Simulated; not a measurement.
**Alloy of GaAs and GaBi (1 of 32 As sites exchanged), 64 atoms**

Wanted: the relaxed alloy cell and its gap (PBEsol, HSE06 and r²SCAN).

Program: an electronic-structure code, PAW, plane waves. These are calculated values, not measurements.

### 1 Starting point

64 atoms (32 Ga, 31 As, 1 Bi); a = 11.361 Å, b = 11.361 Å, c = 11.361 Å, α = 90.00°, β = 90.00°, γ = 90.00°. All atoms were shaken off their sites by about 0.02 Å along each axis; atoms next to an added one may be pushed further to make room.

Steps to follow: (2) PBEsol cell relaxation at the single k point (¼, ¼, ¼), on 1 × NVIDIA GB200 with 8 threads of Arm Neoverse-V2; (3) HSE06 single point at the Γ point alone, on 1 × NVIDIA GB200 with 8 threads of Arm Neoverse-V2; (4) r²SCAN single point at the Γ point alone, on 1 × NVIDIA GB200 with 8 threads of Arm Neoverse-V2.

### 2 Relaxing cell and atoms with PBEsol

in.yaml

```yaml
crystal:
  lattice:
    - [11.360664, 0.000000, 0.000000]
    - [0.000000, 11.360664, 0.000000]
    - [0.000000, 0.000000, 11.360664]
  atoms:
    - { symbol: Ga, position: [0.003457, 0.999093, 0.000386] }
    - { symbol: Ga, position: [0.002468, 0.999422, 0.501613] }
    - { symbol: Ga, position: [0.002908, 0.503045, 0.999714] }
    - { symbol: Ga, position: [0.003522, 0.498025, 0.498861] }
    - { symbol: Ga, position: [0.501125, 0.997067, 0.998812] }
    - { symbol: Ga, position: [0.503282, 0.999349, 0.498621] }
    - { symbol: Ga, position: [0.502466, 0.498688, 0.999928] }
    - { symbol: Ga, position: [0.500213, 0.502316, 0.502252] }
    - { symbol: Ga, position: [0.250764, 0.250412, 0.002993] }
    - { symbol: Ga, position: [0.249891, 0.250144, 0.502502] }
    - { symbol: Ga, position: [0.253740, 0.749989, 0.996413] }
    - { symbol: Ga, position: [0.252129, 0.748615, 0.498688] }
    - { symbol: Ga, position: [0.748362, 0.246828, 0.998048] }
    - { symbol: Ga, position: [0.749099, 0.248642, 0.500333] }
    - { symbol: Ga, position: [0.752419, 0.749028, 0.000483] }
    - { symbol: Ga, position: [0.750580, 0.748740, 0.497399] }
    - { symbol: Ga, position: [0.251250, 0.999393, 0.251821] }
    - { symbol: Ga, position: [0.249786, 0.000026, 0.750742] }
    - { symbol: Ga, position: [0.246752, 0.502049, 0.252597] }
    - { symbol: Ga, position: [0.251015, 0.500736, 0.747575] }
    - { symbol: Ga, position: [0.751101, 0.001591, 0.248168] }
    - { symbol: Ga, position: [0.749165, 0.000957, 0.751378] }
    - { symbol: Ga, position: [0.747609, 0.502265, 0.250243] }
    - { symbol: Ga, position: [0.749420, 0.500150, 0.747110] }
    - { symbol: Ga, position: [0.999044, 0.251719, 0.248595] }
    - { symbol: Ga, position: [0.002038, 0.249401, 0.750746] }
    - { symbol: Ga, position: [0.003520, 0.749046, 0.250894] }
    - { symbol: Ga, position: [0.998031, 0.747945, 0.747123] }
    - { symbol: Ga, position: [0.500142, 0.250629, 0.246431] }
    - { symbol: Ga, position: [0.499634, 0.246668, 0.751127] }
    - { symbol: Ga, position: [0.500572, 0.749535, 0.253817] }
    - { symbol: Ga, position: [0.502026, 0.750867, 0.749387] }
    - { symbol: As, position: [0.127408, 0.125880, 0.124651] }
    - { symbol: As, position: [0.124148, 0.124014, 0.626613] }
    - { symbol: As, position: [0.124246, 0.625805, 0.127244] }
    - { symbol: As, position: [0.124983, 0.629695, 0.625419] }
    - { symbol: As, position: [0.626584, 0.122785, 0.125767] }
    - { symbol: As, position: [0.624636, 0.124490, 0.626863] }
    - { symbol: As, position: [0.626792, 0.625739, 0.125150] }
    - { symbol: As, position: [0.628788, 0.622164, 0.625846] }
    - { symbol: As, position: [0.374540, 0.375108, 0.123693] }
    - { symbol: As, position: [0.378271, 0.376783, 0.627785] }
    - { symbol: As, position: [0.374992, 0.874486, 0.125071] }
    - { symbol: As, position: [0.372853, 0.873516, 0.623226] }
    - { symbol: As, position: [0.874224, 0.374127, 0.124487] }
    - { symbol: As, position: [0.873093, 0.379412, 0.625060] }
    - { symbol: As, position: [0.876249, 0.875197, 0.122708] }
    - { symbol: As, position: [0.873888, 0.873843, 0.628575] }
    - { symbol: As, position: [0.374555, 0.123768, 0.375976] }
    - { symbol: As, position: [0.373578, 0.125073, 0.873275] }
    - { symbol: As, position: [0.370634, 0.625982, 0.373060] }
    - { symbol: As, position: [0.375378, 0.621815, 0.877753] }
    - { symbol: As, position: [0.874799, 0.123759, 0.375645] }
    - { symbol: As, position: [0.874333, 0.124838, 0.876597] }
    - { symbol: As, position: [0.877884, 0.627460, 0.377114] }
    - { symbol: As, position: [0.875987, 0.623950, 0.873345] }
    - { symbol: As, position: [0.127133, 0.377282, 0.375196] }
    - { symbol: As, position: [0.125345, 0.379222, 0.876178] }
    - { symbol: As, position: [0.121577, 0.876410, 0.375912] }
    - { symbol: As, position: [0.124686, 0.878119, 0.874846] }
    - { symbol: As, position: [0.620737, 0.373614, 0.374131] }
    - { symbol: As, position: [0.622827, 0.877014, 0.376158] }
    - { symbol: As, position: [0.626023, 0.874328, 0.875055] }
    - { symbol: Bi, position: [0.625054, 0.377557, 0.873112] }
  symmetry: { detect: false }
kpoints:
  mp_grid: { grid: [1, 1, 1], shift: [0.25, 0.25, 0.25] }
hamiltonian:
  xc: pbesol
scf:
  occupations: { method: fermi_dirac, width: 0.01 }
relax:
  f_tol: 0.03
  max_steps: 80
  escape_saddle: false
  adjacent_minimum: "off"
  cell: { fix: [shape] }
output:
  forces: true
  eigenvalues: true
  populations: true
```

Started as:

```console
$ dft run in.yaml --threads 8 --pin off --max-ram 118750MiB --runs-dir r --events-out ev --progress --plain --backend cuda --devices 0, --max-vram 170GiB
```

From the report of the run (the log itself wasn't saved):

| item | value |
| --- | --- |
| plane waves | 28545 |
| k points | 1 |
| bands | 538 |
| electrons | 896 |
| SCF iterations of the last step | 6 |
| free energy (eV) | -281247.2087 |
| E at zero smearing (eV) | -281247.2087 |
| Fermi energy (eV) | 8.410 |
| largest force (eV/Å) | 0.034 on atom 19 |
| pressure (GPa) | 0.01 |

Run time: 5.3 s. Hardware: 1 × NVIDIA GB200 with 8 threads of Arm Neoverse-V2, shared host; peak host memory 2.1 GiB.

Step by step (solves on a freshly chosen basis count as rows, and their energies jump a little):

| accepted step | energy change (eV) | largest force component (eV/Å) | SCF cycles | pressure (GPa) |
| --- | --- | --- | --- | --- |
| 1 | 0.000 | 1.573 | 9 | 0.24 |
| 2 | -1.111 | 0.243 | 7 | -0.10 |
| 3 | -1.155 | 0.027 | 5 | 0.01 |
| 4 | -1.155 | 0.027 | 6 | 0.01 |

Largest shifts, less the median shift:

| atom | shift (Å) | dx | dy | dz |
| --- | --- | --- | --- | --- |
| Ga7 | 0.204 | -0.119 | 0.124 | 0.110 |
| Ga13 | 0.198 | 0.134 | -0.066 | 0.130 |
| Ga24 | 0.174 | 0.119 | 0.106 | -0.070 |
| Ga30 | 0.157 | -0.094 | -0.064 | -0.109 |
| As40 | 0.090 | -0.033 | 0.073 | -0.040 |
| As46 | 0.085 | 0.065 | -0.046 | -0.031 |
| As42 | 0.085 | -0.061 | -0.017 | -0.056 |
| As52 | 0.083 | -0.029 | 0.074 | -0.025 |

|  | before | after | change |
| --- | --- | --- | --- |
| a (Å) | 11.361 | 11.358 | -0.02 % |
| b (Å) | 11.361 | 11.358 | -0.02 % |
| c (Å) | 11.361 | 11.358 | -0.02 % |
| volume (Å³/atom) | 22.910 | 22.896 | -0.06 % |

Bonds in the relaxed cell, counted within a distance cut:

| pair | count | mean (Å) | spread (Å) | least | most |
| --- | --- | --- | --- | --- | --- |
| As–Ga | 124 | 2.454 | 0.009 | 2.436 | 2.465 |
| Bi–Ga | 4 | 2.640 | 0.000 | 2.639 | 2.641 |

Spacing of the frontier levels at the single k point (¼, ¼, ¼): 1.16 eV (7.826 to 8.988 eV). This point lies off Γ, so the spacing can exceed the gap by much.

### 3 HSE06 single point

in.yaml

```yaml
crystal:
  lattice:
    - [11.358346, 0.000000, 0.000000]
    - [0.000000, 11.358346, 0.000000]
    - [0.000000, 0.000000, 11.358346]
  atoms:
    - { symbol: Ga, position: [0.002479, 0.998242, 0.000263] }
    - { symbol: Ga, position: [0.000223, 0.000149, 0.500285] }
    - { symbol: Ga, position: [0.000534, 0.499789, 0.000217] }
    - { symbol: Ga, position: [0.002447, 0.500085, 0.498569] }
    - { symbol: Ga, position: [0.500132, 0.999879, 0.000144] }
    - { symbol: Ga, position: [0.500579, 0.998596, 0.498772] }
    - { symbol: Ga, position: [0.491605, 0.509402, 0.009255] }
    - { symbol: Ga, position: [0.500550, 0.500103, 0.500038] }
    - { symbol: Ga, position: [0.250162, 0.250151, 0.999908] }
    - { symbol: Ga, position: [0.249317, 0.249955, 0.498664] }
    - { symbol: Ga, position: [0.248742, 0.751833, 0.000029] }
    - { symbol: Ga, position: [0.250407, 0.749999, 0.499998] }
    - { symbol: Ga, position: [0.759829, 0.240832, 0.009216] }
    - { symbol: Ga, position: [0.750308, 0.250229, 0.499860] }
    - { symbol: Ga, position: [0.750197, 0.750606, 0.000032] }
    - { symbol: Ga, position: [0.750675, 0.751726, 0.498160] }
    - { symbol: Ga, position: [0.250421, 0.000385, 0.250256] }
    - { symbol: Ga, position: [0.248921, 0.998475, 0.749828] }
    - { symbol: Ga, position: [0.248494, 0.499985, 0.251586] }
    - { symbol: Ga, position: [0.249948, 0.500196, 0.750278] }
    - { symbol: Ga, position: [0.750550, 0.998783, 0.251417] }
    - { symbol: Ga, position: [0.750232, 0.000120, 0.750442] }
    - { symbol: Ga, position: [0.750177, 0.499925, 0.250699] }
    - { symbol: Ga, position: [0.759510, 0.509257, 0.740589] }
    - { symbol: Ga, position: [0.001508, 0.250158, 0.251439] }
    - { symbol: Ga, position: [0.000902, 0.250242, 0.750150] }
    - { symbol: Ga, position: [0.000222, 0.749783, 0.249954] }
    - { symbol: Ga, position: [0.001250, 0.751229, 0.750298] }
    - { symbol: Ga, position: [0.500597, 0.250213, 0.250468] }
    - { symbol: Ga, position: [0.490954, 0.240827, 0.741259] }
    - { symbol: Ga, position: [0.500383, 0.751639, 0.251718] }
    - { symbol: Ga, position: [0.500236, 0.750734, 0.750157] }
    - { symbol: As, position: [0.125410, 0.125113, 0.125292] }
    - { symbol: As, position: [0.125471, 0.124983, 0.624723] }
    - { symbol: As, position: [0.125242, 0.625208, 0.125124] }
    - { symbol: As, position: [0.125350, 0.625473, 0.625036] }
    - { symbol: As, position: [0.625355, 0.122295, 0.127779] }
    - { symbol: As, position: [0.625121, 0.122546, 0.622533] }
    - { symbol: As, position: [0.625559, 0.627958, 0.127996] }
    - { symbol: As, position: [0.625469, 0.628387, 0.621988] }
    - { symbol: As, position: [0.372592, 0.375188, 0.127878] }
    - { symbol: As, position: [0.372527, 0.375067, 0.622516] }
    - { symbol: As, position: [0.374933, 0.875072, 0.125457] }
    - { symbol: As, position: [0.375135, 0.875096, 0.624603] }
    - { symbol: As, position: [0.877845, 0.375259, 0.127922] }
    - { symbol: As, position: [0.878421, 0.375148, 0.622039] }
    - { symbol: As, position: [0.875561, 0.875001, 0.125198] }
    - { symbol: As, position: [0.875299, 0.875168, 0.625045] }
    - { symbol: As, position: [0.375590, 0.124819, 0.375121] }
    - { symbol: As, position: [0.372383, 0.122082, 0.874859] }
    - { symbol: As, position: [0.375116, 0.624973, 0.375001] }
    - { symbol: As, position: [0.372456, 0.628069, 0.875202] }
    - { symbol: As, position: [0.875477, 0.124863, 0.375204] }
    - { symbol: As, position: [0.878723, 0.121950, 0.875270] }
    - { symbol: As, position: [0.875762, 0.624985, 0.375070] }
    - { symbol: As, position: [0.877707, 0.627475, 0.875468] }
    - { symbol: As, position: [0.125486, 0.374578, 0.375034] }
    - { symbol: As, position: [0.125405, 0.375080, 0.875151] }
    - { symbol: As, position: [0.125177, 0.874992, 0.374986] }
    - { symbol: As, position: [0.125325, 0.874801, 0.874507] }
    - { symbol: As, position: [0.625212, 0.374977, 0.375241] }
    - { symbol: As, position: [0.625326, 0.875187, 0.374889] }
    - { symbol: As, position: [0.625172, 0.875285, 0.875164] }
    - { symbol: Bi, position: [0.625660, 0.375009, 0.875068] }
kpoints:
  mp_grid: { grid: [1, 1, 1] }
hamiltonian:
  xc: hse06
scf:
  occupations: { method: fermi_dirac, width: 0.01 }
output:
  forces: true
  eigenvalues: true
  populations: true
  eigenstates: { kpoints: [[0, 0, 0]], e_range: [-6.0, 6.0], localisation: true }
```

Started as:

```console
$ dft run in.yaml --threads 8 --pin off --max-ram 118750MiB --runs-dir r --events-out ev --progress --plain --backend cuda --devices 0, --max-vram 170GiB
```

Only the run's report was kept, not its log:

| item | value |
| --- | --- |
| plane waves | 28545 |
| k points | 1 |
| bands | 538 |
| electrons | 896 |
| SCF iterations | 23 |
| outer exchange loops | 2 |
| free energy (eV) | -284067.6037 |
| E at zero smearing (eV) | -284067.6037 |
| Fermi energy (eV) | 8.451 |
| largest force (eV/Å) | 0.133 on atom 30 |

It took 35 s on 1 × NVIDIA GB200 with 8 threads of Arm Neoverse-V2, shared host; peak host memory 5.5 GiB.

At the Γ point alone the filled levels end at 7.801 eV and the empty ones begin at 9.092 eV, a spacing of 1.29 eV.

Frontier states and how far they spread:

| level (eV) | spin | filling | atoms sharing it | main element | its share | largest atom |
| --- | --- | --- | --- | --- | --- | --- |
| 0.00 | both | 2.00 | 46.1 | As | 0.67 | – |
| 0.00 | both | 2.00 | 46.3 | As | 0.68 | – |
| 0.00 | both | 2.00 | 46.3 | As | 0.68 | – |
| 1.29 | both | 0.00 | 59.6 | Ga | 0.58 | – |
| 1.67 | both | 0.00 | 55.7 | Ga | 0.55 | – |
| 1.67 | both | 0.00 | 55.8 | Ga | 0.55 | – |
| 1.67 | both | 0.00 | 54.4 | Ga | 0.55 | – |
| 1.75 | both | 0.00 | 60.5 | Ga | 0.55 | – |

The largest force by HSE06 is 0.13 eV/Å, on Ga30: the geometry is not this level's minimum.

### 4 r²SCAN single point

in.yaml, as its differences from that of step 3:

```diff
@@ -73,3 +73,3 @@
 hamiltonian:
-  xc: hse06
+  xc: r2scan
 scf:
```

Started as:

```console
$ dft run in.yaml --threads 8 --pin off --max-ram 118750MiB --runs-dir r --events-out ev --progress --plain --backend cuda --devices 0, --max-vram 170GiB
```

From the report of the run (the log itself wasn't saved):

| item | value |
| --- | --- |
| plane waves | 37193 |
| k points | 1 |
| bands | 538 |
| electrons | 896 |
| SCF iterations | 9 |
| free energy (eV) | -284523.5692 |
| E at zero smearing (eV) | -284523.5692 |
| Fermi energy (eV) | 8.407 |
| largest force (eV/Å) | 0.097 on atom 30 |

It took 4.6 s on 1 × NVIDIA GB200 with 8 threads of Arm Neoverse-V2, shared host; peak host memory 4.1 GiB.

At the Γ point alone the filled levels end at 7.985 eV and the empty ones begin at 8.818 eV, a spacing of 0.83 eV.

The states next to the gap (eigenstates.tsv), from the top filled level:

| level (eV) | spin | filling | atoms sharing it | main element | its share | largest atom |
| --- | --- | --- | --- | --- | --- | --- |
| 0.00 | both | 2.00 | 46.1 | As | 0.68 | – |
| 0.00 | both | 2.00 | 46.3 | As | 0.68 | – |
| 0.00 | both | 2.00 | 46.3 | As | 0.68 | – |
| 0.83 | both | 0.00 | 59.4 | Ga | 0.59 | – |
| 1.23 | both | 0.00 | 55.5 | Ga | 0.55 | – |
| 1.23 | both | 0.00 | 55.6 | Ga | 0.55 | – |
| 1.23 | both | 0.00 | 54.1 | Ga | 0.55 | – |
| 1.31 | both | 0.00 | 60.2 | Ga | 0.56 | – |

The largest force by r²SCAN is only 0.10 eV/Å (on Ga30), so the positions lie close to this level's own in this cell.

### 5 Results

```
             level         time   k points  top filled to lowest empty (eV)
PBEsol, relaxation  5.3 s (GPU)  (¼, ¼, ¼)                             1.16
             HSE06   35 s (GPU)          Γ                             1.29
            r²SCAN  4.6 s (GPU)          Γ                             0.83
```

| quantity | value |
| --- | --- |
| relaxation | 4 recorded steps, 1.15 eV gained |
| largest shift | 0.20 Å (Ga7) |
| relaxed cell | a = 11.358 Å, b = 11.358 Å, c = 11.358 Å, α = 90.00°, β = 90.00°, γ = 90.00° |
| mean bonds | As–Ga 2.454, Bi–Ga 2.640 Å |

**Reading.** The relaxation lowers the energy by 1.15 eV; the largest shift is 0.20 Å (Ga7), while the volume changes by -0.1 %. Part of this undoes the random shake of the start. The mean lengths of the listed bonds run from As–Ga 2.45 Å to Bi–Ga 2.64 Å. At the same k points, r²SCAN gives a spacing 0.46 eV smaller than the 1.29 eV of HSE06. Rows on different k points differ by sampling as well as by level. Exact exchange costs time: HSE06 ran about 7.5 times as long as r²SCAN on the same kind of device. Spin–orbit coupling is left out, which matters for the band edges of the heavier elements here. With one k point the spacing samples only the states that fold onto it, so it can exceed the gap over the zone.
